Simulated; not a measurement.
# CH2FKOSb: the cost of one run

The runs use an electronic-structure code; RKS BHLYP-D4/def2-SVP.

### Step 1. The starting structure

SMILES `[F][Sb]1[CH2][O]1`, 6 atoms, charge 0, spin multiplicity 1.

Atoms are counted from 1 here; the program's logs count them from 0.

Bond lengths: F1–Sb2 1.966 Å, Sb2–C3 2.184 Å, Sb2–O4 2.080 Å, C3–O4 1.394 Å, C3–H5 1.112 Å, C3–H6 1.112 Å. Angles: F1–Sb2–C3 97.1°, F1–Sb2–O4 98.6°, C3–Sb2–O4 38.1°, Sb2–C3–O4 66.9°, Sb2–C3–H5 114.2°, Sb2–C3–H6 119.0°, O4–C3–H5 116.7°, O4–C3–H6 117.0°, H5–C3–H6 114.8°, Sb2–O4–C3 75.0°.

Geometry (Å):

```mol
CH2FOSb
  3D, bonds by distance, orders not assigned

  6  6  0  0  0  0  0  0  0  0999 V2000
   -1.1711   -1.8718    0.8968 F   0  0
    0.2979   -1.4716   -0.3477 Sb  0  0
    0.3254    0.6915   -0.0468 C   0  0
   -0.4423    0.3017   -1.1426 O   0  0
   -0.2282    1.0325    0.8548 H   0  0
    1.2604    1.2537   -0.2606 H   0  0
  1  2  8  0
  2  3  8  0
  2  4  8  0
  3  4  8  0
  3  5  8  0
  3  6  8  0
M  END
```

This geometry comes from a loose relaxation at PBE in a small basis, which is not shown.

### Step 4. The grid

The probe is moved over the molecule's main plane (x and y are the axes of that plane, centred on the molecule).

First coordinate, x of the probe's K atom: 11 values from −5.65 Å. Second coordinate, y of the probe's K atom: 9 values from −4.52 Å.

Nothing else is relaxed (molecule and probe rigid). Energies count from molecule and probe far apart, each relaxed in its own basis (no counterpoise correction). Points are written as (first, second).

The probe K+ moves over a plane: the molecule's main plane. The molecule is turned into the frame of its main axes, as the inputs below show.

(The set-up runs are not shown.)

### Step 5. Point (−1.13 Å, −4.52 Å)

Contents of input.yaml:

```yaml
crystal:
  periodic: [false, false, false]
  atoms:
    - { symbol: F, position_ang: [1.767968, 0.509479, 0.107066] }
    - { symbol: Sb, position_ang: [0.491118, -0.900263, -0.223471] }
    - { symbol: C, position_ang: [-1.169593, 0.410114, -0.590251] }
    - { symbol: O, position_ang: [-1.089493, -0.019329, 0.706655] }
    - { symbol: H, position_ang: [-0.887742, 1.448731, -0.778284] }
    - { symbol: H, position_ang: [-2.018182, 0.050319, -1.176997] }
    - { symbol: K, position_ang: [-1.13, -4.52, 0.0] }
total_charge: 1
basis:
  gaussian: { orbitals: def2-SVP }
hamiltonian:
  xc: { name: BHLYP }
  dispersion: d4
output:
  forces: true
```

On the command line:

```bash
> dft run input.yaml --threads 1 --pin off --max-ram 2560MiB --backend cpu --events-out ev --progress --plain --runs-dir out
```

What time and memory should one allow on 1 thread of Arm Neoverse V2, shared host?

About 5.8 s, with a peak of 0.23 GiB.
